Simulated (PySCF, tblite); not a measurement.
# C₅H₈NOSe radical: geometry, infrared bands and EPR parameters

What infrared bands and EPR parameters should C₅H₈NOSe radical (`[N]=C[C@H]1C[Se]CCO1`) show?

The runs use tblite 0.8.0 and PySCF 2.14.0, with density-fitted response routines of our own; the level of theory stands in each step. All values are computed, except where a source is named. Atoms count from 0, in the outputs and in this text.

**1. Starting geometry**

16 atoms, charge 0, multiplicity 2; geometry from: force field or distance geometry start.

Bonds of the start (Å): N0–C1 1.28, C1–C2 1.49, C2–C3 1.55, C3–Se4 1.95, Se4–C5 1.95, C5–C6 1.53, C6–O7 1.42, O7–C2 1.41, C1–H8 1.10, C2–H9 1.12, C3–H10 1.11, C3–H11 1.10, C5–H12 1.11, C5–H13 1.11, C6–H14 1.11, C6–H15 1.13.

**2. Relaxing the molecule with GFN2-xTB**

The job: settings as JSON, then the geometry in Å.

```
{"job": {"kind": "relax", "xc": "GFN2-xTB", "basis": "xTB"}, "charge": 0, "multiplicity": 2}
N      2.641900    -0.386400    -1.485000
C      2.317700    -0.485500    -0.253900
C      0.935900    -0.198600     0.230700
C      0.607400     1.299900     0.010000
Se    -1.107900     1.735100     0.837200
C     -1.999100     0.283800    -0.119500
C     -1.250700    -1.026400     0.112400
O      0.029100    -1.005600    -0.494500
H      3.073900    -0.839800     0.464800
H      0.897200    -0.429000     1.322000
H      1.385800     1.920300     0.495400
H      0.565100     1.529600    -1.064100
H     -3.039200     0.198300     0.272100
H     -2.023900     0.514500    -1.205600
H     -1.845600    -1.836700    -0.348700
H     -1.195100    -1.264500     1.215400
```

The run is started by

```
$ OMP_NUM_THREADS=1 python probes_run.py task.json out
```

One launch serves the whole session: the jobs run in the order shown.

What it wrote:

```text
step      E/eV     max force
  0    -675.42861    4.473
  1    -675.49868    5.362
  2    -675.63890    0.857
  3    -675.65434    0.421
  4    -675.67056    0.348
  5    -675.67583    0.263
  6    -675.68299    0.179
  7    -675.68502    0.121
  8    -675.68630    0.077
  9    -675.68700    0.078
 10    -675.68766    0.072
 11    -675.68811    0.047
 12    -675.68840    0.040
 13    -675.68859    0.031
 14    -675.68876    0.032
 15    -675.68895    0.041
 16    -675.68918    0.055
 17    -675.68940    0.043
 18    -675.68958    0.031
 19    -675.68971    0.027
 20    -675.68983    0.038
 21    -675.68994    0.038
 22    -675.69003    0.022
 23    -675.69010    0.026
 24    -675.69016    0.026
 25    -675.69024    0.029
 26    -675.69032    0.024
 27    -675.69039    0.027
 28    -675.69048    0.039
 29    -675.69060    0.041
 30    -675.69073    0.034
 31    -675.69087    0.027
 32    -675.69100    0.037
 33    -675.69115    0.051
 34    -675.69141    0.061
 35    -675.69182    0.065
 36    -675.69235    0.079
 37    -675.69306    0.083
 38    -675.69401    0.099
 39    -675.69526    0.167
 40    -675.68551    1.010
 41    -675.69737    0.124
 42    -675.69875    0.098
 43    -675.69443    1.077
 44    -675.70251    0.072
 45    -675.70445    0.069
 46    -675.69035    1.443
 47    -675.70668    0.079
 48    -675.70820    0.116
 49    -675.69395    1.583
 50    -675.71093    0.133
 51    -675.71267    0.182
 52    -675.69921    1.651
 53    -675.71599    0.189
 54    -675.71790    0.232
 55    -675.71357    1.323
 56    -675.72223    0.242
 57    -675.72422    0.276
 58    -675.72459    1.060
 59    -675.72987    0.258
 60    -675.73198    0.240
 61    -675.73559    0.728
 62    -675.73894    0.115
 63    -675.74080    0.098
 64    -675.74220    0.680
 65    -675.74591    0.100
 66    -675.74812    0.105
 67    -675.74239    1.293
 68    -675.75427    0.118
 69    -675.75669    0.089
 70    -675.75041    1.227
 71    -675.75982    0.100
 72    -675.76115    0.134
 73    -675.76251    0.690
 74    -675.76491    0.240
 75    -675.76653    0.166
 76    -675.77284    0.315
 77    -675.77540    0.245
 78    -675.77970    0.181
 79    -675.78064    0.627
 80    -675.78304    0.656
 81    -675.78716    0.090
 82    -675.78868    0.261
 83    -675.79025    0.301
 84    -675.79176    0.141
 85    -675.79262    0.153
 86    -675.79399    0.084
 87    -675.79496    0.122
 88    -675.79582    0.114
 89    -675.79625    0.224
 90    -675.79700    0.094
 91    -675.79787    0.050
 92    -675.79864    0.057
 93    -675.79960    0.122
 94    -675.80048    0.138
 95    -675.80169    0.094
 96    -675.80249    0.133
 97    -675.80272    0.127
 98    -675.80324    0.087
 99    -675.80357    0.111
100    -675.80445    0.124
101    -675.80493    0.108
102    -675.80553    0.082
103    -675.80599    0.058
104    -675.80650    0.069
105    -675.80663    0.248
106    -675.80730    0.085
107    -675.80768    0.055
108    -675.80812    0.053
109    -675.80851    0.055
110    -675.80890    0.060
111    -675.80926    0.062
112    -675.80945    0.041
113    -675.80957    0.051
114    -675.80967    0.022
115    -675.80978    0.060
116    -675.80987    0.023
117    -675.80993    0.043
118    -675.80999    0.048
119    -675.81004    0.041
120    -675.81012    0.032
121    -675.81022    0.023
122    -675.81035    0.025
123    -675.81049    0.024
124    -675.81062    0.054
125    -675.81067    0.098
126    -675.81085    0.025
127    -675.81097    0.037
128    -675.81112    0.050
129    -675.81127    0.032
130    -675.81148    0.049
131    -675.81173    0.059
132    -675.81186    0.109
133    -675.81212    0.018
134    -675.81222    0.017
135    -675.81229    0.017
136    -675.81234    0.016
137    -675.81241    0.018
138    -675.81248    0.016
139    -675.81256    0.018
140    -675.81264    0.018
141    -675.81273    0.024
142    -675.81284    0.027
143    -675.81293    0.028
144    -675.81300    0.025
145    -675.81308    0.027
146    -675.81318    0.025
147    -675.81329    0.026
148    -675.81337    0.025
149    -675.81342    0.017
150    -675.81345    0.032
151    -675.81347    0.020
152    -675.81349    0.026
153    -675.81351    0.023
154    -675.81354    0.027
155    -675.81358    0.022
156    -675.81362    0.020
157    -675.81365    0.015
158    -675.81367    0.016
159    -675.81369    0.011
160    -675.81372    0.015
161    -675.81375    0.013
162    -675.81377    0.012
163    -675.81378    0.008
```

The steps of the relaxation: (not every step is listed)

| step | energy from step 0 (eV) | largest force (eV/Å) |
| --- | --- | --- |
| 0 | 0.0000 | 4.4729 |
| 1 | -0.0701 | 5.3624 |
| 2 | -0.2103 | 0.8573 |
| 3 | -0.2257 | 0.4208 |
| 4 | -0.2419 | 0.3480 |
| 5 | -0.2472 | 0.2629 |
| 6 | -0.2544 | 0.1794 |
| 7 | -0.2564 | 0.1211 |
| 8 | -0.2577 | 0.0773 |
| 23 | -0.2615 | 0.0256 |
| 38 | -0.2654 | 0.0993 |
| 53 | -0.2874 | 0.1888 |
| 68 | -0.3257 | 0.1180 |
| 83 | -0.3616 | 0.3012 |
| 98 | -0.3746 | 0.0870 |
| 113 | -0.3810 | 0.0507 |
| 128 | -0.3825 | 0.0496 |
| 143 | -0.3843 | 0.0282 |
| 158 | -0.3851 | 0.0164 |
| 159 | -0.3851 | 0.0114 |
| 160 | -0.3851 | 0.0149 |
| 161 | -0.3851 | 0.0134 |
| 162 | -0.3852 | 0.0121 |
| 163 | -0.3852 | 0.0077 |

Distances of close pairs at the start and the end, largest changes first:

| bond | before (Å) | after (Å) | change (Å) |
| --- | --- | --- | --- |
| N0–C1 | 1.277 | 1.214 | -0.063 |
| C1–C2 | 1.492 | 1.538 | +0.046 |
| C6–H15 | 1.130 | 1.101 | -0.029 |
| C2–C3 | 1.550 | 1.522 | -0.028 |
| C5–H12 | 1.115 | 1.089 | -0.025 |
| C5–H13 | 1.111 | 1.091 | -0.019 |
| C3–H10 | 1.107 | 1.089 | -0.018 |
| Se4–C5 | 1.953 | 1.971 | +0.017 |

The end geometry stands in the next job.

**3. Vibrational analysis with GFN2-xTB**

The job: settings as JSON, then the geometry in Å.

```
{"job": {"kind": "ir", "xc": "GFN2-xTB", "basis": "xTB"}, "charge": 0, "multiplicity": 2}
N      3.396298    -0.081224     0.109564
C      2.330630    -0.479564    -0.315016
C      0.937412    -0.111771     0.223533
C      0.600660     1.288425    -0.268456
Se    -1.109566     1.839556     0.536680
C     -2.026588     0.197237    -0.051561
C     -1.226241    -1.028419     0.367221
O      0.041100    -1.088316    -0.241526
H      2.221722    -1.161716    -1.168083
H      0.976615    -0.118676     1.326162
H      1.359932     2.003730     0.045065
H      0.492679     1.303446    -1.354514
H     -3.013066     0.191215     0.410108
H     -2.125103     0.241914    -1.137540
H     -1.743465    -1.936455     0.044076
H     -1.120618    -1.050438     1.462877
```

What it wrote:

```text
mode    cm-1     km/mol
  1      51.8     17.61
  2     111.1      2.35
  3     161.4     14.67
  4     206.4      3.00
  5     244.2      0.62
  6     282.3      6.26
  7     333.5      1.22
  8     432.7      7.73
  9     469.3      3.94
 10     515.6      6.36
 11     553.5     11.95
 12     605.9      8.88
 13     784.1      4.75
 14     792.8      1.49
 15     848.8      4.69
 16     908.0     11.68
 17     948.6     20.72
 18     973.3     11.51
 19     994.6     12.72
 20    1048.9     17.42
 21    1079.1     17.85
 22    1111.0      1.36
 23    1134.4     36.15
 24    1143.4     10.66
 25    1163.4     12.61
 26    1191.5      1.33
 27    1221.4     14.91
 28    1253.7     40.80
 29    1305.1     13.55
 30    1332.5      4.38
 31    1403.6      1.30
 32    1410.0      5.37
 33    1449.2      2.87
 34    1835.9     45.96
 35    2804.6      6.09
 36    2837.0     35.92
 37    2869.3     36.52
 38    2960.3     24.35
 39    2965.0      9.21
 40    2967.0     19.64
 41    2996.7     13.44
 42    2999.8      4.01
```

The strongest bands and the atoms that carry them (share of the mass-weighted mode):

| cm⁻¹ | km/mol | atoms |
| --- | --- | --- |
| 949 | 20.7 | C2 25 %, C6 19 %, H12 13 % |
| 1134 | 36.1 | H12 24 %, C6 19 %, O7 14 %, H13 12 % |
| 1254 | 40.8 | H14 39 %, H15 20 % |
| 1836 | 46.0 | C1 52 %, N0 47 % |
| 2837 | 35.9 | H9 92 % |
| 2869 | 36.5 | H15 93 % |
| 2960 | 24.4 | H14 89 % |
| 2967 | 19.6 | H13 88 % |

**4. EPR parameters: B3LYP/def2-TZVP-core+pcH-1**

The job, as its differences from that of step 3:

```diff
@@ -1,2 +1,2 @@
-{"job": {"kind": "ir", "xc": "GFN2-xTB", "basis": "xTB"}, "charge": 0, "multiplicity": 2}
+{"job": {"kind": "epr", "basis": "pcH-1"}, "charge": 0, "multiplicity": 2}
 N      3.396298    -0.081224     0.109564
```

With the program's defaults for keys left out, this is: UKS B3LYP, def2-TZVP-core on Se, pcH-1 on C H N O, non-relativistic, mean-field spin-orbit, GIAO.

What it wrote:

```text
UKS, coarse grid
  cycle   1  E = -2726.73944413  |g| = 1.52e+00
  cycle   2  E = -2726.59365846  |g| = 9.67e-01
  cycle   3  E = -2726.66835673  |g| = 7.21e-01
  cycle   4  E = -2726.85306602  |g| = 1.93e-01
  cycle   5  E = -2726.86599026  |g| = 6.67e-02
  cycle   6  E = -2726.86791355  |g| = 1.86e-02
  cycle   7  E = -2726.86807548  |g| = 4.40e-03
  cycle   8  E = -2726.86809097  |g| = 3.06e-03
  cycle   9  E = -2726.86809895  |g| = 1.12e-03
  cycle  10  E = -2726.86810127  |g| = 7.35e-04
UKS, final grid
  cycle   1  E = -2726.86812003  |g| = 9.00e-04
  cycle   2  E = -2726.86811971  |g| = 1.37e-03
  cycle   3  E = -2726.86812059  |g| = 1.68e-04
  cycle   4  E = -2726.86812064  |g| = 1.41e-04
  cycle   5  E = -2726.86812067  |g| = 7.05e-05
  cycle   6  E = -2726.86812067  |g| = 2.22e-05
E = -2726.86812067 Eh   <S^2> = 0.7586 (exact 0.7500)
g shifts (ppm)      1          2          3
  rmc          -212       -212       -212
  gc             31         18         -5
  oz_so         -73       1361       3374
  total        -254       1167       3157
hyperfine (MHz)  atom isotope    a_iso     a_fc   dipolar eigenvalues
    0   14N      21.25      21.26    -44.80    -35.05     79.85
    1   13C     -71.82     -71.83    -16.64     -0.76     17.39
    2   13C     106.06     106.08    -12.77    -12.12     24.89
    3   13C      -7.45      -7.47     -0.91     -0.16      1.07
    4  77Se      -1.02      -0.79     -6.68     -5.03     11.71
    5   13C      -0.32      -0.33     -0.27      0.02      0.25
    6   13C       1.29       1.28     -0.63     -0.53      1.16
    7   17O      -2.34      -2.34     -2.92      0.90      2.01
    8    1H     269.00     269.00     -5.42     -2.67      8.09
    9    1H     -12.52     -12.52     -7.05     -1.72      8.77
   10    1H      -0.26      -0.26     -3.35     -2.39      5.74
   11    1H       0.85       0.84     -1.75     -1.44      3.20
   12    1H       0.29       0.29     -0.45     -0.34      0.79
   13    1H      -0.12      -0.13     -0.58     -0.48      1.06
   14    1H       0.53       0.53     -0.81     -0.51      1.33
   15    1H       0.91       0.91     -1.03     -0.82      1.84
```

Wall time 5.7 min (1 thread of Arm Neoverse V1, shared host); peak memory 1.5 GiB.

Principal g values 2.00207, 2.00349, 2.00548; g(iso) = 2.00368, against 2.00232 for a free electron.

Hyperfine couplings, nucleus by nucleus at this fixed geometry (no averaging over rotations):

| nuclei | isotope | a(iso) (MHz) | a(iso) (G, at g = 2.0023) | largest dipolar term (MHz) |
| --- | --- | --- | --- | --- |
| H8 | 1H | 269.0 | 96.0 | 8.1 |
| C2 | 13C | 106.1 | 37.8 | 24.9 |
| C1 | 13C | -71.8 | -25.6 | 17.4 |
| N0 | 14N | 21.2 | 7.6 | 79.8 |
| H9 | 1H | -12.5 | -4.5 | 8.8 |
| C3 | 13C | -7.5 | -2.7 | 1.1 |
| O7 | 17O | -2.3 | -0.8 | -2.9 |
| C6 | 13C | 1.3 | 0.5 | 1.2 |
| Se4 | 77Se | -1.0 | -0.4 | 11.7 |
| H15 | 1H | 0.9 | 0.3 | 1.8 |
| H11 | 1H | 0.8 | 0.3 | 3.2 |
| H14 | 1H | 0.5 | 0.2 | 1.3 |
| C5 | 13C | -0.3 | -0.1 | -0.3 |
| H12 | 1H | 0.3 | 0.1 | 0.8 |

Mulliken spin populations:

N0 0.92; C1 -0.17; C2 0.11; C3 0.00; Se4 0.01; C5 0.00; C6 0.00; O7 0.00; H8 0.13; H9 0.00; H10 0.00; H11 0.00; H12 0.00; H13 0.00; H14 0.00; H15 0.00

In first order the couplings over 0.8 MHz of 1H, 14N give 48 distinct lines over 116.2 G.

The fields below are evaluated on a grid from the run's orbitals.

ELF in a plane through or near 6 of the atoms.

Ten even steps from '0' (0.00) to '9' (1.00):
```
0000000000000000000000000000
0000000000000014542000000000
0000000000000047887300000000
0000000014410068998510000000
0000000059972168898510000000
0000000069996562267300000000
0000000039993762245100000000
0000111004746473476457610000
0003676410288722673899970000
0026887754566600561899970000
0037981866913522797689940000
0037984834954866146223200000
0014776765414876137400000000
0001333454104862599830000000
0000011221003630499950000000
0000000000000200179830000000
0000000000000000024200000000
0000000000000000000000000000
0000000000000000000000000000
0000000000000000000000000000
```
The map spans 11.9 Å across and 8.9 Å up, centred on the molecule. Atoms in the plane (x, y in Å): N0 (-3.4, -0.4), C2 (-0.9, -0.2), C3 (-0.7, 1.3), C6 (1.3, -1.0), H10 (-1.5, 1.9), H12 (3.0, 0.4).

On the surface of density 0.002 e/bohr³ the electrostatic potential runs from -1.60 V near N0 to 1.14 V near H12.

The spin density lies nearest to N0 71 %; H8 10 %; C1 8 % (beta excess); C2 8 %.

**5. Results**

```
                                                                  quantity                 value
                                 strongest single infrared mode (GFN2-xTB)  1836 cm⁻¹, 46 km/mol
                                              zero-point energy (GFN2-xTB)         75.3 kcal/mol
                                                            g(iso) (B3LYP)               2.00368
                                                                      ⟨S²⟩    0.759 (exact 0.75)
                                                            largest a(iso)   1H on H8, 269.0 MHz
potential on the surface of density 0.002 e/bohr³, 1st and 99th percentile    -1.60 V and 1.14 V
```

Over 163 steps the energy fell by 0.385 eV; of the close pairs, N0–C1 changed most, 1.277 to 1.214 Å. All 42 modes are real, so the xTB geometry is a minimum. The strongest single mode, at 1836 cm⁻¹, moves mainly C1 and N0. GFN2-xTB is a fitted tight-binding method: band positions and strengths are rough. Its intensities can rank the bands wrongly. N0 carries the largest spin population, 0.92 e. The isotropic g lies 1.4 ppt above the free-electron value. The hyperfine terms hold no scalar relativity, which the heavier nuclei need.
